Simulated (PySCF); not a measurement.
# InSn (quartet) under other conditions, part 3 of 4

PySCF 2.14.0; each run moves one setting of the base script, with the edits that it forces. The steps go on from the part before.

## Step 5: Bond 2.93 Å

Variant 3 changes bond length: 3.151 Å → 2.93 Å.

input.py reads:

```python
from pyscf import gto, scf, mcscf

mol = gto.M(
    atom='In 0 0 0; Sn 0 0 2.93',
    basis='def2-svp',
    ecp={'In': 'def2-svp', 'Sn': 'def2-svp'},
    charge=0,
    spin=3,
    verbose=4,
)
mf = scf.ROHF(mol)
mf.kernel()
mc = mcscf.CASSCF(mf, 6, 5)
mc.kernel()
mc.analyze()
mf.dip_moment()
print('orbital energies (hartree):', mf.mo_energy[..., max(0, mol.nelec[1]-3):mol.nelec[0]+3].round(4))
```

Launch:

```sh
$ OMP_NUM_THREADS=1 python input.py
```

Log:

```text
[... 11 set-up lines left out, the same as in an earlier log ...]
[INPUT]  2 Sn     0.000000000000   0.000000000000   2.930000000000 AA    0.000000000000   0.000000000000   5.536897544976 Bohr   0.0
[... 1 set-up line left out, the same as in an earlier log ...]
nuclear repulsion = 83.4402291621297
[... 22 set-up lines left out, the same as in an earlier log ...]
init E= -357.528905723768
  HOMO = -0.906069025996906  LUMO = -0.702172556724231  gap/eV = 5.54831
cycle= 1 E= -401.799466494187  delta_E= -44.3  |g|= 1.68  |ddm|= 9.43

WARN: HOMO 0.122382174989776 >= LUMO 0.0382006284061069

cycle= 2 E= -402.326518874921  delta_E= -0.527  |g|= 0.749  |ddm|= 4.33
  HOMO = -0.114383267261856  LUMO = 0.0179756909492584  gap/eV = 3.60167
cycle= 3 E= -402.572670408867  delta_E= -0.246  |g|= 0.0885  |ddm|= 2.26
  HOMO = -0.0879470722318497  LUMO = 0.0229532616202267  gap/eV = 3.01775
cycle= 4 E= -402.580608008905  delta_E= -0.00794  |g|= 0.0384  |ddm|= 0.283
  HOMO = -0.100856087349455  LUMO = 0.0327410076674722  gap/eV = 3.63536
cycle= 5 E= -402.582247676332  delta_E= -0.00164  |g|= 0.0172  |ddm|= 0.144
  HOMO = -0.0995392497669097  LUMO = 0.030457380658528  gap/eV = 3.53739
cycle= 6 E= -402.582810743469  delta_E= -0.000563  |g|= 0.00713  |ddm|= 0.0555
  HOMO = -0.100263644631513  LUMO = 0.0313815297920924  gap/eV = 3.58225
cycle= 7 E= -402.582978741084  delta_E= -0.000168  |g|= 0.00281  |ddm|= 0.0389
  HOMO = -0.100933454746967  LUMO = 0.0314032161424439  gap/eV = 3.60106
cycle= 8 E= -402.583020899838  delta_E= -4.22e-05  |g|= 0.00103  |ddm|= 0.0222
  HOMO = -0.100853295401698  LUMO = 0.0315856679801897  gap/eV = 3.60385
cycle= 9 E= -402.583028267614  delta_E= -7.37e-06  |g|= 0.000411  |ddm|= 0.0113
  HOMO = -0.100777412792495  LUMO = 0.0314856930578852  gap/eV = 3.59906
cycle= 10 E= -402.583029158307  delta_E= -8.91e-07  |g|= 0.000208  |ddm|= 0.00238
  HOMO = -0.100786203781265  LUMO = 0.0315061322948231  gap/eV = 3.59986
cycle= 11 E= -402.58302942347  delta_E= -2.65e-07  |g|= 7.76e-05  |ddm|= 0.00172
  HOMO = -0.100757235394028  LUMO = 0.0314852567869004  gap/eV = 3.59850
cycle= 12 E= -402.583029455947  delta_E= -3.25e-08  |g|= 1.88e-05  |ddm|= 0.000589
  HOMO = -0.100756502181942  LUMO = 0.0314821837209281  gap/eV = 3.59840
cycle= 13 E= -402.583029457617  delta_E= -1.67e-09  |g|= 4.98e-06  |ddm|= 0.000143
  HOMO = -0.100755323224898  LUMO = 0.0314814166540983  gap/eV = 3.59834
cycle= 14 E= -402.583029457693  delta_E= -7.67e-11  |g|= 1.09e-06  |ddm|= 2.9e-05
  HOMO = -0.100755315134888  LUMO = 0.0314813477488894  gap/eV = 3.59834
Extra cycle  E= -402.583029457697  delta_E= -3.07e-12  |g|= 4.38e-07  |ddm|= 3.13e-06
converged SCF energy = -402.583029457697

******** <class 'pyscf.mcscf.mc1step.CASSCF'> ********
CAS (4e+1e, 6o), ncore = 19, nvir = 27
max_cycle_macro = 50
max_cycle_micro = 4
conv_tol = 1e-07
conv_tol_grad = None
orbital rotation max_stepsize = 0.02
orbital rotation threshold for CI restart = 0.01
augmented hessian ah_max_cycle = 30
augmented hessian ah_conv_tol = 1e-12
augmented hessian ah_linear dependence = 1e-14
augmented hessian ah_level shift = 1e-08
augmented hessian ah_start_tol = 2.5
augmented hessian ah_start_cycle = 3
augmented hessian ah_grad_trust_region = 3
kf_trust_region = 3
kf_interval = 4
ci_response_space = 4
ci_grad_trust_region = 3
with_dep4 0
natorb = False
canonicalization = True
sorting_mo_energy = False
ao2mo_level = 2
internal_rotation = False
******** <class 'pyscf.fci.direct_spin1.FCISolver'> ********
max. cycles = 50
conv_tol = 1e-08
davidson only = False
linear dependence = 1e-12
level shift = 0.001
max iter space = 12
nroots = 1
pspace_size = 400
spin = None
CASCI E = -402.594707968424  S^2 = 3.7500000
Set conv_tol_grad to 0.000316228
macro iter   1 ( 21 JK    4 micro), CASSCF E = -402.603960580455  dE = -9.25261203e-03  S^2 = 3.7500000
               |grad[o]|=0.0185  |grad[c]|=0.0138  |ddm|=0.0428  |maxRot[o]|=0.312
macro iter   2 ( 15 JK    4 micro), CASSCF E = -402.605305442494  dE = -1.34486204e-03  S^2 = 3.7500000
               |grad[o]|=0.00917  |grad[c]|=0.00334  |ddm|=0.0344  |maxRot[o]|=0.124
macro iter   3 ( 12 JK    4 micro), CASSCF E = -402.605384836955  dE = -7.93944610e-05  S^2 = 3.7500000
               |grad[o]|=0.00296  |grad[c]|=0.000374  |ddm|=0.00714  |maxRot[o]|=0.0355
macro iter   4 (  7 JK    2 micro), CASSCF E = -402.605386428953  dE = -1.59199845e-06  S^2 = 3.7500000
               |grad[o]|=0.000407  |grad[c]|=5e-05  |ddm|=0.000529  |maxRot[o]|=0.00559
macro iter   5 (  3 JK    1 micro), CASSCF E = -402.605386435109  dE = -6.15540330e-09  S^2 = 3.7500000
               |grad[o]|=3.4e-05  |grad[c]|=2.43e-05  |ddm|=9.59e-05  |maxRot[o]|=0.000183
1-step CASSCF converged in   5 macro ( 58 JK  15 micro) steps
CASSCF canonicalization
Density matrix diagonal elements [1.92455108 1.0038982  0.99523621 0.99523621 0.04053915 0.04053915]
CASSCF energy = -402.605386435109
CASCI E = -402.605386435109  E(CI) = -3.68148862167885  S^2 = 3.7500000
Natural occ [1.92484757 1.00360171 0.99608216 0.99608216 0.0396932  0.0396932 ]
Natural orbital (expansion on meta-Lowdin AOs) in CAS space
               #1        #2        #3        #4        #5
0 In 4s          0.02270   0.00202   0.00000  -0.00000  -0.00000
0 In 5s         -0.96052  -0.05984  -0.00000   0.00000  -0.00000
0 In 6s         -0.07672  -0.00071  -0.00000   0.00000  -0.00000
0 In 7s         -0.03228  -0.00206   0.00000  -0.00000   0.00000
0 In 4px         0.01555  -0.03281  -0.00000   0.00000   0.00000
0 In 4py         0.00000   0.00000  -0.01640   0.03453  -0.09546
0 In 4pz         0.00000   0.00000   0.03453   0.01640  -0.03355
0 In 5px         0.01257   0.16730  -0.00000  -0.00000   0.00000
0 In 5py         0.00000  -0.00000   0.00669  -0.01409   0.03754
0 In 5pz        -0.00000   0.00000  -0.01409  -0.00669   0.01319
0 In 6px        -0.01247  -0.15372   0.00000   0.00000   0.00000
0 In 6py        -0.00000  -0.00000   0.17409  -0.36659   0.80259
0 In 6pz         0.00000  -0.00000   0.36659   0.17409  -0.28209
0 In 7px         0.04260   0.58149   0.00000  -0.00000   0.00000
0 In 7py         0.00000   0.00000   0.04308  -0.09072  -0.28973
0 In 7pz        -0.00000  -0.00000   0.09072   0.04308   0.10184
0 In 4dxy       -0.00000   0.00000   0.07366   0.03498   0.03189
0 In 4dyz        0.04099  -0.06509  -0.00000   0.00000   0.00000
0 In 4dz^2       0.00000  -0.00000   0.03498  -0.07366  -0.09072
0 In 4dxz        0.00000   0.00000  -0.00000   0.00000  -0.00000
0 In 4dx2-y2    -0.00000   0.00000  -0.00000   0.00000  -0.00000
0 In 5dxy        0.00000  -0.00000   0.06834   0.03245   0.06586
0 In 5dyz        0.00693   0.07671   0.00000  -0.00000  -0.00000
0 In 5dz^2       0.00000  -0.00000  -0.03245   0.06834   0.18739
0 In 5dxz        0.00000  -0.00000   0.00000   0.00000  -0.00000
0 In 5dx2-y2    -0.00000  -0.00000  -0.00000  -0.00000  -0.00000
1 Sn 4s         -0.00400   0.00512   0.00000   0.00000  -0.00000
1 Sn 5s          0.22694  -0.11288  -0.00000   0.00000   0.00000
1 Sn 6s          0.02662  -0.01214  -0.00000   0.00000  -0.00000
1 Sn 7s         -0.04356   0.01705  -0.00000  -0.00000   0.00000
1 Sn 4px        -0.04252  -0.00468   0.00000   0.00000   0.00000
1 Sn 4py        -0.00000  -0.00000   0.03966  -0.08352  -0.02529
1 Sn 4pz         0.00000  -0.00000   0.08352   0.03966   0.00889
1 Sn 5px        -0.03427   0.18935   0.00000  -0.00000  -0.00000
1 Sn 5py         0.00000   0.00000  -0.01641   0.03455   0.00862
1 Sn 5pz        -0.00000  -0.00000  -0.03455  -0.01641  -0.00303
1 Sn 6px        -0.03894   0.16941   0.00000  -0.00000   0.00000
1 Sn 6py        -0.00000  -0.00000   0.38291  -0.80632  -0.31500
1 Sn 6pz         0.00000  -0.00000   0.80632   0.38291   0.11071
1 Sn 7px        -0.05876   0.71758   0.00000  -0.00000  -0.00000
1 Sn 7py        -0.00000  -0.00000   0.01470  -0.03096   0.08356
1 Sn 7pz        -0.00000   0.00000  -0.03096  -0.01470   0.02937
1 Sn 4dxy       -0.00000  -0.00000  -0.03200  -0.01520   0.01100
1 Sn 4dyz       -0.06091   0.03866  -0.00000  -0.00000   0.00000
1 Sn 4dz^2       0.00000   0.00000  -0.01520   0.03200  -0.03130
1 Sn 4dxz       -0.00000   0.00000  -0.00000  -0.00000  -0.00000
1 Sn 4dx2-y2    -0.00000   0.00000   0.00000  -0.00000   0.00000
1 Sn 5dxy        0.00000  -0.00000  -0.03972  -0.01886   0.00474
1 Sn 5dyz       -0.00883  -0.03572   0.00000   0.00000  -0.00000
1 Sn 5dz^2       0.00000  -0.00000   0.01886  -0.03972   0.01348
1 Sn 5dxz       -0.00000  -0.00000   0.00000  -0.00000   0.00000
1 Sn 5dx2-y2     0.00000  -0.00000  -0.00000   0.00000   0.00000
               #6
0 In 4s         -0.00000
0 In 5s          0.00000
0 In 6s         -0.00000
0 In 7s          0.00000
0 In 4px        -0.00000
0 In 4py        -0.03355
0 In 4pz         0.09546
0 In 5px         0.00000
0 In 5py         0.01319
0 In 5pz        -0.03754
0 In 6px        -0.00000
0 In 6py         0.28209
0 In 6pz         0.80259
0 In 7px        -0.00000
0 In 7py        -0.10184
0 In 7pz        -0.28973
0 In 4dxy       -0.09072
0 In 4dyz        0.00000
0 In 4dz^2      -0.03189
0 In 4dxz        0.00000
0 In 4dx2-y2     0.00000
0 In 5dxy       -0.18739
0 In 5dyz       -0.00000
0 In 5dz^2       0.06586
0 In 5dxz       -0.00000
0 In 5dx2-y2     0.00000
1 Sn 4s          0.00000
1 Sn 5s          0.00000
1 Sn 6s         -0.00000
1 Sn 7s         -0.00000
1 Sn 4px         0.00000
1 Sn 4py        -0.00889
1 Sn 4pz        -0.02529
1 Sn 5px        -0.00000
1 Sn 5py         0.00303
1 Sn 5pz         0.00862
1 Sn 6px        -0.00000
1 Sn 6py        -0.11071
1 Sn 6pz        -0.31500
1 Sn 7px         0.00000
1 Sn 7py         0.02937
1 Sn 7pz        -0.08356
1 Sn 4dxy       -0.03130
1 Sn 4dyz        0.00000
1 Sn 4dz^2      -0.01100
1 Sn 4dxz       -0.00000
1 Sn 4dx2-y2     0.00000
1 Sn 5dxy       -0.01348
1 Sn 5dyz       -0.00000
1 Sn 5dz^2       0.00474
1 Sn 5dxz       -0.00000
1 Sn 5dx2-y2    -0.00000
<mo_coeff-mcscf|mo_coeff-hf>  1      1        0.99999994
<mo_coeff-mcscf|mo_coeff-hf>  2      2        0.99999985
<mo_coeff-mcscf|mo_coeff-hf>  3      3        0.99999971
<mo_coeff-mcscf|mo_coeff-hf>  4      4        0.99313997
<mo_coeff-mcscf|mo_coeff-hf>  5      5        0.99313997
<mo_coeff-mcscf|mo_coeff-hf>  6      7        0.99796129
<mo_coeff-mcscf|mo_coeff-hf>  7      6        0.99796129
<mo_coeff-mcscf|mo_coeff-hf>  8      8        0.99999915
<mo_coeff-mcscf|mo_coeff-hf>  9      9        0.99999977
<mo_coeff-mcscf|mo_coeff-hf>  10     11       0.94953220
<mo_coeff-mcscf|mo_coeff-hf>  11     10       0.94953220
<mo_coeff-mcscf|mo_coeff-hf>  12     12       0.84998424
<mo_coeff-mcscf|mo_coeff-hf>  12     13      -0.52680812
<mo_coeff-mcscf|mo_coeff-hf>  13     12       0.52680812
<mo_coeff-mcscf|mo_coeff-hf>  13     13       0.84998424
<mo_coeff-mcscf|mo_coeff-hf>  14     15       0.98173342
<mo_coeff-mcscf|mo_coeff-hf>  15     14       0.98173342
<mo_coeff-mcscf|mo_coeff-hf>  16     17       0.99654567
<mo_coeff-mcscf|mo_coeff-hf>  17     16       0.99654567
<mo_coeff-mcscf|mo_coeff-hf>  18     18       0.99848955
<mo_coeff-mcscf|mo_coeff-hf>  19     19       0.95191965
<mo_coeff-mcscf|mo_coeff-hf>  20     20       0.95060374
<mo_coeff-mcscf|mo_coeff-hf>  21     21       0.99959719
<mo_coeff-mcscf|mo_coeff-hf>  22     22       0.99998470
<mo_coeff-mcscf|mo_coeff-hf>  23     23       0.99998470
<mo_coeff-mcscf|mo_coeff-hf>  24     24       0.87467373
<mo_coeff-mcscf|mo_coeff-hf>  24     29       0.40128678
<mo_coeff-mcscf|mo_coeff-hf>  25     25       0.87467373
<mo_coeff-mcscf|mo_coeff-hf>  25     30       0.40128678
<mo_coeff-mcscf|mo_coeff-hf>  26     26       0.99972079
<mo_coeff-mcscf|mo_coeff-hf>  27     29       0.76999068
<mo_coeff-mcscf|mo_coeff-hf>  27     30       0.41973553
<mo_coeff-mcscf|mo_coeff-hf>  28     29      -0.41973553
<mo_coeff-mcscf|mo_coeff-hf>  28     30       0.76999068
<mo_coeff-mcscf|mo_coeff-hf>  29     27       0.99992111
<mo_coeff-mcscf|mo_coeff-hf>  30     28       0.99988242
<mo_coeff-mcscf|mo_coeff-hf>  31     31       0.99984761
<mo_coeff-mcscf|mo_coeff-hf>  32     32       0.63377053
<mo_coeff-mcscf|mo_coeff-hf>  32     33       0.68927274
<mo_coeff-mcscf|mo_coeff-hf>  33     32       0.68927274
<mo_coeff-mcscf|mo_coeff-hf>  33     33      -0.63377053
<mo_coeff-mcscf|mo_coeff-hf>  34     34       0.99993483
<mo_coeff-mcscf|mo_coeff-hf>  35     35       0.94701547
<mo_coeff-mcscf|mo_coeff-hf>  36     36       0.94701547
<mo_coeff-mcscf|mo_coeff-hf>  37     37       0.99679558
<mo_coeff-mcscf|mo_coeff-hf>  38     38       0.99679558
<mo_coeff-mcscf|mo_coeff-hf>  39     39       0.99545283
<mo_coeff-mcscf|mo_coeff-hf>  40     40       0.99545283
<mo_coeff-mcscf|mo_coeff-hf>  41     41       0.99996421
<mo_coeff-mcscf|mo_coeff-hf>  42     42       0.97618568
<mo_coeff-mcscf|mo_coeff-hf>  43     43       0.97618568
<mo_coeff-mcscf|mo_coeff-hf>  44     44       0.99998295
<mo_coeff-mcscf|mo_coeff-hf>  45     45       0.99790033
<mo_coeff-mcscf|mo_coeff-hf>  46     46       0.99790033
<mo_coeff-mcscf|mo_coeff-hf>  47     47       0.99999994
<mo_coeff-mcscf|mo_coeff-hf>  48     48       0.76836226
<mo_coeff-mcscf|mo_coeff-hf>  48     49       0.64001066
<mo_coeff-mcscf|mo_coeff-hf>  49     48      -0.64001066
<mo_coeff-mcscf|mo_coeff-hf>  49     49       0.76836226
<mo_coeff-mcscf|mo_coeff-hf>  50     50       0.99999994
<mo_coeff-mcscf|mo_coeff-hf>  51     51       1.00000000
<mo_coeff-mcscf|mo_coeff-hf>  52     52       1.00000000
** Largest CI components **
  [alpha occ-orbitals] [beta occ-orbitals]            CI coefficient
  [0 1 2 3]            [0]                            -0.975318566531
  [1 2 3 4]            [4]                            -0.113711784312
  [1 2 3 5]            [5]                            -0.113711784312
 ** Mulliken pop on meta-lowdin orthogonal AOs  **
 ** Mulliken pop  **
pop of  0 In 4s           1.81757
pop of  0 In 5s           1.89271
pop of  0 In 6s           0.09049
pop of  0 In 7s           0.10959
pop of  0 In 4px          0.02020
pop of  0 In 4py          0.35245
pop of  0 In 4pz          0.35245
pop of  0 In 5px          1.85188
pop of  0 In 5py          1.64959
pop of  0 In 5pz          1.64959
pop of  0 In 6px          0.13527
pop of  0 In 6py          0.19715
pop of  0 In 6pz          0.19715
pop of  0 In 7px          0.43151
pop of  0 In 7py          0.01416
pop of  0 In 7pz          0.01416
pop of  0 In 4dxy         1.74528
pop of  0 In 4dyz         1.75317
pop of  0 In 4dz^2        1.74528
pop of  0 In 4dxz         1.74001
pop of  0 In 4dx2-y2      1.99926
pop of  0 In 5dxy         0.26091
pop of  0 In 5dyz         0.23328
pop of  0 In 5dz^2        0.26091
pop of  0 In 5dxz         0.25999
pop of  0 In 5dx2-y2      0.00074
pop of  1 Sn 4s           1.79150
pop of  1 Sn 5s           1.95280
pop of  1 Sn 6s           0.08207
pop of  1 Sn 7s           0.14921
pop of  1 Sn 4px          0.02940
pop of  1 Sn 4py          0.40097
pop of  1 Sn 4pz          0.40097
pop of  1 Sn 5px          1.81053
pop of  1 Sn 5py          1.60876
pop of  1 Sn 5pz          1.60876
pop of  1 Sn 6px          0.17483
pop of  1 Sn 6py          0.80446
pop of  1 Sn 6pz          0.80446
pop of  1 Sn 7px          0.61583
pop of  1 Sn 7py          0.00305
pop of  1 Sn 7pz          0.00305
pop of  1 Sn 4dxy         1.75987
pop of  1 Sn 4dyz         1.76605
pop of  1 Sn 4dz^2        1.75987
pop of  1 Sn 4dxz         1.75988
pop of  1 Sn 4dx2-y2      1.99890
pop of  1 Sn 5dxy         0.23913
pop of  1 Sn 5dyz         0.22057
pop of  1 Sn 5dz^2        0.23913
pop of  1 Sn 5dxz         0.24013
pop of  1 Sn 5dx2-y2      0.00110
 ** Mulliken atomic charges  **
charge of    0In =      0.22525
charge of    1Sn =     -0.22525
Mulliken spin population analysis on meta-Lowdin AOs:
 ** Mulliken pop on meta-lowdin orthogonal AOs  **
 ** Mulliken pop  **
pop of  0 In 4s           0.00001
pop of  0 In 5s           0.01667
pop of  0 In 6s           0.00010
pop of  0 In 7s           0.00002
pop of  0 In 4px          0.00109
pop of  0 In 4py          0.00145
pop of  0 In 4pz          0.00145
pop of  0 In 5px          0.02738
pop of  0 In 5py          0.00024
pop of  0 In 5pz          0.00024
pop of  0 In 6px          0.02311
pop of  0 In 6py          0.16118
pop of  0 In 6pz          0.16118
pop of  0 In 7px          0.33076
pop of  0 In 7py          0.01168
pop of  0 In 7pz          0.01168
pop of  0 In 4dxy         0.00687
pop of  0 In 4dyz         0.00434
pop of  0 In 4dz^2        0.00687
pop of  0 In 4dxz        -0.00000
pop of  0 In 4dx2-y2      0.00000
pop of  0 In 5dxy         0.00643
pop of  0 In 5dyz         0.00575
pop of  0 In 5dz^2        0.00643
pop of  0 In 5dxz         0.00000
pop of  0 In 5dx2-y2      0.00000
pop of  1 Sn 4s           0.00003
pop of  1 Sn 5s           0.01487
pop of  1 Sn 6s           0.00018
pop of  1 Sn 7s           0.00036
pop of  1 Sn 4px          0.00004
pop of  1 Sn 4py          0.00854
pop of  1 Sn 4pz          0.00854
pop of  1 Sn 5px          0.03560
pop of  1 Sn 5py          0.00146
pop of  1 Sn 5pz          0.00146
pop of  1 Sn 6px          0.02859
pop of  1 Sn 6py          0.79788
pop of  1 Sn 6pz          0.79788
pop of  1 Sn 7px          0.50821
pop of  1 Sn 7py          0.00116
pop of  1 Sn 7pz          0.00116
pop of  1 Sn 4dxy         0.00122
pop of  1 Sn 4dyz         0.00167
pop of  1 Sn 4dz^2        0.00122
pop of  1 Sn 4dxz        -0.00000
pop of  1 Sn 4dx2-y2      0.00000
pop of  1 Sn 5dxy         0.00190
pop of  1 Sn 5dyz         0.00124
pop of  1 Sn 5dz^2        0.00190
pop of  1 Sn 5dxz        -0.00000
pop of  1 Sn 5dx2-y2      0.00000
 ** Mulliken atomic charges  **
charge of    0In =     20.21509
charge of    1Sn =     19.78491
spop of 0 In 4s         0.00001
spop of 0 In 5s         0.01667
spop of 0 In 6s         0.00010
spop of 0 In 7s         0.00002
spop of 0 In 4px        0.00109
spop of 0 In 4py        0.00145
spop of 0 In 4pz        0.00145
spop of 0 In 5px        0.02738
spop of 0 In 5py        0.00024
spop of 0 In 5pz        0.00024
spop of 0 In 6px        0.02311
spop of 0 In 6py        0.16118
spop of 0 In 6pz        0.16118
spop of 0 In 7px        0.33076
spop of 0 In 7py        0.01168
spop of 0 In 7pz        0.01168
spop of 0 In 4dxy       0.00687
spop of 0 In 4dyz       0.00434
spop of 0 In 4dz^2      0.00687
spop of 0 In 4dxz      -0.00000
spop of 0 In 4dx2-y2    0.00000
spop of 0 In 5dxy       0.00643
spop of 0 In 5dyz       0.00575
spop of 0 In 5dz^2      0.00643
spop of 0 In 5dxz       0.00000
spop of 0 In 5dx2-y2    0.00000
spop of 1 Sn 4s         0.00003
spop of 1 Sn 5s         0.01487
spop of 1 Sn 6s         0.00018
spop of 1 Sn 7s         0.00036
spop of 1 Sn 4px        0.00004
spop of 1 Sn 4py        0.00854
spop of 1 Sn 4pz        0.00854
spop of 1 Sn 5px        0.03560
spop of 1 Sn 5py        0.00146
spop of 1 Sn 5pz        0.00146
spop of 1 Sn 6px        0.02859
spop of 1 Sn 6py        0.79788
spop of 1 Sn 6pz        0.79788
spop of 1 Sn 7px        0.50821
spop of 1 Sn 7py        0.00116
spop of 1 Sn 7pz        0.00116
spop of 1 Sn 4dxy       0.00122
spop of 1 Sn 4dyz       0.00167
spop of 1 Sn 4dz^2      0.00122
spop of 1 Sn 4dxz      -0.00000
spop of 1 Sn 4dx2-y2    0.00000
spop of 1 Sn 5dxy       0.00190
spop of 1 Sn 5dyz       0.00124
spop of 1 Sn 5dz^2      0.00190
spop of 1 Sn 5dxz      -0.00000
spop of 1 Sn 5dx2-y2    0.00000
Mulliken atomic spins:
spin of  0In =      0.78491
spin of  1Sn =      2.21509
Dipole moment(X, Y, Z, Debye):  0.00000, -0.00000, -2.83968
orbital energies (hartree): [-1.035  -0.5308 -0.3895 -0.1221 -0.1008 -0.1008  0.0315  0.0315  0.1039]
```

It took 7.1 s on 1 thread of Arm Neoverse V2, shared host.

Outcome: E(SCF) = -402.583029 Eh (-0.0659 eV from the base), 14 cycles, E(CAS) − E(SCF) = -0.02236 Eh, μ = 2.84 D (of the SCF density).

Natural occupations of the active orbitals: 1.92, 1.00, 1.00, 1.00, 0.04, 0.04. All lie within 0.1 of a whole number.

(Continued in part 4 of 4.)
